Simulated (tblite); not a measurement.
**A workflow on [C5H7MoNS4]− ([Mo(NMe)(edt)2]-)**

Wanted: energy and forces (GFN2-xTB), then energy and forces (GFN2-xTB), then energy and forces (GFN2-xTB), then a structure relaxation (GFN2-xTB), then a geometry optimisation, then a geometry optimisation of [C5H7MoNS4]− ([Mo(NMe)(edt)2]-). The setting varied is the electronic temperature, fmax. 

The calculation is run with tblite 0.8.0.

6 further runs of the same task are left out: 6 set aside as unsound or not needed.

### 1 The molecule

The species is [C5H7MoNS4]− (18 atoms), meant as a doublet with charge -1. SMILES: `C[N]=[Mo-]12([S]C=C[S]1)[S]C=C[S]2`. The shape comes from GFN2-xTB, which is rough for such elements, and wasn't checked as a minimum.

Some bond lengths: Mo1–N2 1.735 Å, N2–C3 1.397 Å, Mo1–S7 2.414 Å, S7–C8 1.740 Å, C8–C9 1.336 Å, Mo1–S10 2.415 Å, C9–S10 1.740 Å, Mo1–S13 2.414 Å, S13–C14 1.739 Å, C14–C15 1.334 Å, Mo1–S16 2.413 Å, C15–S16 1.739 Å, C3–H4 1.100 Å, C3–H5 1.100 Å, C3–H6 1.100 Å, C8–H11 1.081 Å. Some angles: Mo1–N2–C3 179.0°, N2–Mo1–S7 102.5°, N2–Mo1–S10 102.2°, N2–Mo1–S13 110.8°, N2–Mo1–S16 110.8°, S7–Mo1–S10 84.3°, S7–Mo1–S13 146.7°, S7–Mo1–S16 86.8°, S10–Mo1–S13 86.6°, S10–Mo1–S16 147.0°.

### 2 Energy and gradient at GFN2-xTB (GBe ε = 2.0, born kernel still, electronic temperature 50 K) (run 1)

Contents of calc.py:

```python
"""GFN2-xTB energy and gradient"""
import json
import numpy as np
from tblite.interface import Calculator

symbols = ["Mo", "N", "C", "H", "H", "H", "S", "C", "C", "S", "H", "H", "S", "C", "C", "S", "H", "H"]
numbers = np.array([42, 7, 6, 1, 1, 1, 16, 6, 6, 16, 1, 1, 16, 6, 6, 16, 1, 1])
positions = np.array([
    [-0.074550, -0.076600, -0.304550],
    [0.086380, 0.084050, 1.415720],
    [0.200100, 0.196380, 2.803170],
    [-0.418890, -0.558210, 3.311250],
    [1.244160, 0.053430, 3.118740],
    [-0.127640, 1.191630, 3.137840],
    [2.222090, -0.068230, -1.047290],
    [2.576450, 1.628320, -0.888830],
    [1.633070, 2.574100, -0.882390],
    [-0.065280, 2.225090, -1.034250],
    [3.631410, 1.863660, -0.852610],
    [1.871800, 3.628150, -0.842260],
    [-2.401560, -0.122430, -0.945510],
    [-2.725610, -1.775480, -1.377370],
    [-1.783960, -2.720660, -1.376450],
    [-0.129700, -2.401970, -0.945790],
    [-3.753910, -1.973140, -1.644450],
    [-1.984360, -3.748080, -1.644960],
]) / 0.52917721  # angstrom to bohr

tb = Calculator("GFN2-xTB", numbers, positions, charge=-1, uhf=1)
tb.set("temperature", 50 * 3.166811563e-6)  # kelvin to hartree
tb.add("gbe-solvation", 2.0, "still")
wfn = tb.singlepoint()

print(f"Energy: {wfn.get('energy'):.8f} Eh")
eps = np.atleast_2d(wfn.get("orbital-energies")) * 27.211386
occ = np.atleast_2d(wfn.get("orbital-occupations"))
filled = occ.sum(axis=0) if eps.shape[0] == 1 else occ[0]
homo = np.nonzero(filled > 0.5)[0].max()
print(f"HOMO {eps[0, homo]:.4f} eV")
if homo + 1 < eps.shape[1]:
    print(f"LUMO {eps[0, homo + 1]:.4f} eV, gap {eps[0, homo + 1] - eps[0, homo]:.4f} eV")
mu = wfn.get("dipole") * 2.541746
print(f"dipole: {np.linalg.norm(mu):.4f} D, components " + " ".join(f"{c:.4f}" for c in mu))
q = wfn.get("charges")
g = wfn.get("gradient")
print("atom     charge      dE/dx        dE/dy        dE/dz   (Eh/bohr)")
for i, s in enumerate(symbols):
    print(f"{s:<2}{i + 1:<3} {q[i]:9.4f} {g[i, 0]:12.7f} {g[i, 1]:12.7f} {g[i, 2]:12.7f}")
print(f"gradient norm {np.linalg.norm(g):.6f} Eh/bohr")
out = {k: np.asarray(wfn.get(k)).tolist() for k in ("energy", "gradient", "charges", "dipole", "orbital-energies", "orbital-occupations")}
out.update(symbols=symbols, positions=(positions * 0.529177210903).tolist())
json.dump(out, open("results.json", "w"))
```

Command:

```bash
$ python calc.py
```

The program printed:

```text
------------------------------------------------------------
  cycle        total energy    energy error   density error
------------------------------------------------------------
      1     -31.80650634816  -3.2130013E+01   3.0498455E-01
      2     -30.83724776772   9.6925858E-01   4.1441450E-01
      3     -32.49707385447  -1.6598261E+00   1.3116221E-01
      4     -32.62601067093  -1.2893682E-01   1.3749419E-01
      5     -32.64113883281  -1.5128162E-02   2.5986649E-02
      6     -32.63891748748   2.2213453E-03   2.1406638E-02
      7     -32.64186934744  -2.9518600E-03   9.5008590E-03
      8     -32.64219371339  -3.2436596E-04   4.4730883E-03
      9     -32.64221190917  -1.8195778E-05   1.8040532E-03
     10     -32.64221317681  -1.2676412E-06   1.0431188E-03
     11     -32.64221515972  -1.9829093E-06   1.0655184E-03
     12     -32.64221726469  -2.1049715E-06   2.3764916E-04
     13     -32.64221722937   3.5327524E-08   1.3072679E-04
     14     -32.64221729766  -6.8290070E-08   3.3949710E-05
     15     -32.64221730045  -2.7952467E-09   1.7133802E-05
------------------------------------------------------------

 total:                                   0.027 sec
Energy: -32.64221730 Eh
HOMO -7.1094 eV
LUMO -5.0151 eV, gap 2.0943 eV
dipole: 4.7418 D, components 0.6833 0.6703 4.6442
atom     charge      dE/dx        dE/dy        dE/dz   (Eh/bohr)
Mo1      0.4564    0.0000559   -0.0003275   -0.0012409
N 2     -0.3350    0.0000599    0.0003399   -0.0005379
C 3      0.0170   -0.0000284   -0.0001467   -0.0010619
H 4      0.0421   -0.0002168   -0.0002614    0.0006838
H 5      0.0431    0.0003976   -0.0000130    0.0006504
H 6      0.0435   -0.0001039    0.0003688    0.0005757
S 7     -0.3506   -0.0001809    0.0004997    0.0002296
C 8      0.0105   -0.0003498   -0.0010394   -0.0000890
C 9      0.0106   -0.0009721   -0.0003228    0.0000828
S 10    -0.3505    0.0003553   -0.0002305    0.0002894
H 11     0.0333    0.0006272    0.0002999    0.0000519
H 12     0.0335    0.0003346    0.0006241    0.0000132
S 13    -0.3669    0.0002196   -0.0002234    0.0001284
C 14     0.0096    0.0001781    0.0007812    0.0000453
C 15     0.0096    0.0007806    0.0001655    0.0002417
S 16    -0.3672   -0.0003552    0.0003403    0.0001199
H 17     0.0304   -0.0005538   -0.0002960   -0.0000614
H 18     0.0304   -0.0002478   -0.0005585   -0.0001211
gradient norm 0.003347 Eh/bohr
```

Wall time 0.14 s (1 thread of Intel Xeon Platinum 8488C (Sapphire Rapids), shared host).

### 3 Energy and forces at GFN2-xTB (GBe ε = 2.0, born kernel still) (run 2)

Contents of xtb_job.py:

```python
# GFN2-xTB energy and gradient
import json
import numpy as np
from tblite.interface import Calculator
from tblite.interface import symbols_to_numbers

geometry = """
Mo    -0.074550    -0.076600    -0.304550
N      0.086380     0.084050     1.415720
C      0.200100     0.196380     2.803170
H     -0.418890    -0.558210     3.311250
H      1.244160     0.053430     3.118740
H     -0.127640     1.191630     3.137840
S      2.222090    -0.068230    -1.047290
C      2.576450     1.628320    -0.888830
C      1.633070     2.574100    -0.882390
S     -0.065280     2.225090    -1.034250
H      3.631410     1.863660    -0.852610
H      1.871800     3.628150    -0.842260
S     -2.401560    -0.122430    -0.945510
C     -2.725610    -1.775480    -1.377370
C     -1.783960    -2.720660    -1.376450
S     -0.129700    -2.401970    -0.945790
H     -3.753910    -1.973140    -1.644450
H     -1.984360    -3.748080    -1.644960
"""
lines = [l.split() for l in geometry.strip().splitlines()]
symbols = [l[0] for l in lines]
numbers = np.array(symbols_to_numbers(symbols))
positions = np.array([l[1:4] for l in lines], float) / 0.529177210903

calculator = Calculator("GFN2-xTB", numbers, positions, charge=-1, uhf=1)
calculator.set("temperature", 300 * 3.166811563e-6)
calculator.add("gbe-solvation", 2.0, "still")
wfn = calculator.singlepoint()

print(f"Energy: {wfn.get('energy') * 2625.4996:.8f} kJ/mol")
eps = np.atleast_2d(wfn.get("orbital-energies")) * 27.211386
occ = np.atleast_2d(wfn.get("orbital-occupations"))
filled = occ.sum(axis=0) if eps.shape[0] == 1 else occ[0]
homo = np.nonzero(filled > 0.5)[0].max()
print("  MO   occupation   energy/eV")
for i in range(max(0, homo - 4), min(eps.shape[1], homo + 5)):
    print(f"{i + 1:4d} {filled[i]:10.4f} {eps[0, i]:12.4f}")
mu = wfn.get("dipole") * 2.541746
print(f"Dipole moment: {np.linalg.norm(mu):.4f} D, components " + " ".join(f"{c:.4f}" for c in mu))
q = wfn.get("charges")
g = wfn.get("gradient")
print("atom     charge      dE/dx        dE/dy        dE/dz   (Eh/bohr)")
for i, s in enumerate(symbols):
    print(f"{s:<2}{i + 1:<3} {q[i]:9.4f} {g[i, 0]:12.7f} {g[i, 1]:12.7f} {g[i, 2]:12.7f}")
print(f"gradient norm {np.linalg.norm(g):.6f} Eh/bohr")
out = {k: np.asarray(wfn.get(k)).tolist() for k in ("energy", "gradient", "charges", "dipole", "orbital-energies", "orbital-occupations")}
out.update(symbols=symbols, positions=(positions * 0.529177210903).tolist())
json.dump(out, open("results.json", "w"))
```

Command:

```bash
$ python xtb_job.py
```

The program printed:

```text
------------------------------------------------------------
  cycle        total energy    energy error   density error
------------------------------------------------------------
      1     -31.80650635297  -3.2130013E+01   3.0498455E-01
      2     -30.83724779472   9.6925856E-01   4.1441450E-01
      3     -32.49707386931  -1.6598261E+00   1.3116221E-01
      4     -32.62601062735  -1.2893676E-01   1.3749404E-01
      5     -32.64113882404  -1.5128197E-02   2.5986712E-02
      6     -32.63891746891   2.2213551E-03   2.1406722E-02
      7     -32.64186934164  -2.9518727E-03   9.5009326E-03
      8     -32.64219371635  -3.2437472E-04   4.4732819E-03
      9     -32.64221191367  -1.8197318E-05   1.8040755E-03
     10     -32.64221318118  -1.2675049E-06   1.0431339E-03
     11     -32.64221516414  -1.9829665E-06   1.0655286E-03
     12     -32.64221726914  -2.1049998E-06   2.3764905E-04
     13     -32.64221723381   3.5330494E-08   1.3073014E-04
     14     -32.64221730210  -6.8292884E-08   3.3949937E-05
     15     -32.64221730490  -2.7952467E-09   1.7134049E-05
------------------------------------------------------------

 total:                                   0.027 sec
Energy: -85702.12847713 kJ/mol
  MO   occupation   energy/eV
  28     2.0000      -8.5069
  29     2.0000      -8.3666
  30     2.0000      -8.2714
  31     2.0000      -7.7799
  32     1.0000      -7.1094
  33     0.0000      -5.0151
  34     0.0000      -4.7549
  35     0.0000      -4.5699
  36     0.0000      -4.0597
Dipole moment: 4.7418 D, components 0.6833 0.6703 4.6442
atom     charge      dE/dx        dE/dy        dE/dz   (Eh/bohr)
Mo1      0.4564    0.0000559   -0.0003275   -0.0012409
N 2     -0.3350    0.0000599    0.0003399   -0.0005379
C 3      0.0170   -0.0000284   -0.0001467   -0.0010619
H 4      0.0421   -0.0002168   -0.0002614    0.0006838
H 5      0.0431    0.0003976   -0.0000130    0.0006504
H 6      0.0435   -0.0001039    0.0003688    0.0005757
S 7     -0.3506   -0.0001809    0.0004997    0.0002296
C 8      0.0105   -0.0003499   -0.0010394   -0.0000890
C 9      0.0106   -0.0009721   -0.0003229    0.0000828
S 10    -0.3505    0.0003553   -0.0002305    0.0002894
H 11     0.0333    0.0006272    0.0002999    0.0000519
H 12     0.0335    0.0003346    0.0006241    0.0000132
S 13    -0.3669    0.0002197   -0.0002234    0.0001284
C 14     0.0096    0.0001781    0.0007812    0.0000453
C 15     0.0096    0.0007806    0.0001656    0.0002417
S 16    -0.3672   -0.0003552    0.0003403    0.0001200
H 17     0.0304   -0.0005538   -0.0002960   -0.0000614
H 18     0.0304   -0.0002478   -0.0005585   -0.0001211
gradient norm 0.003347 Eh/bohr
```

Run time: 0.14 s. Hardware: 1 thread of Intel Xeon Platinum 8488C (Sapphire Rapids), shared host.

Runs 3 to 4 aren't shown in full; the table further down has their settings and results.

(Part 1 of 2 ends here.)
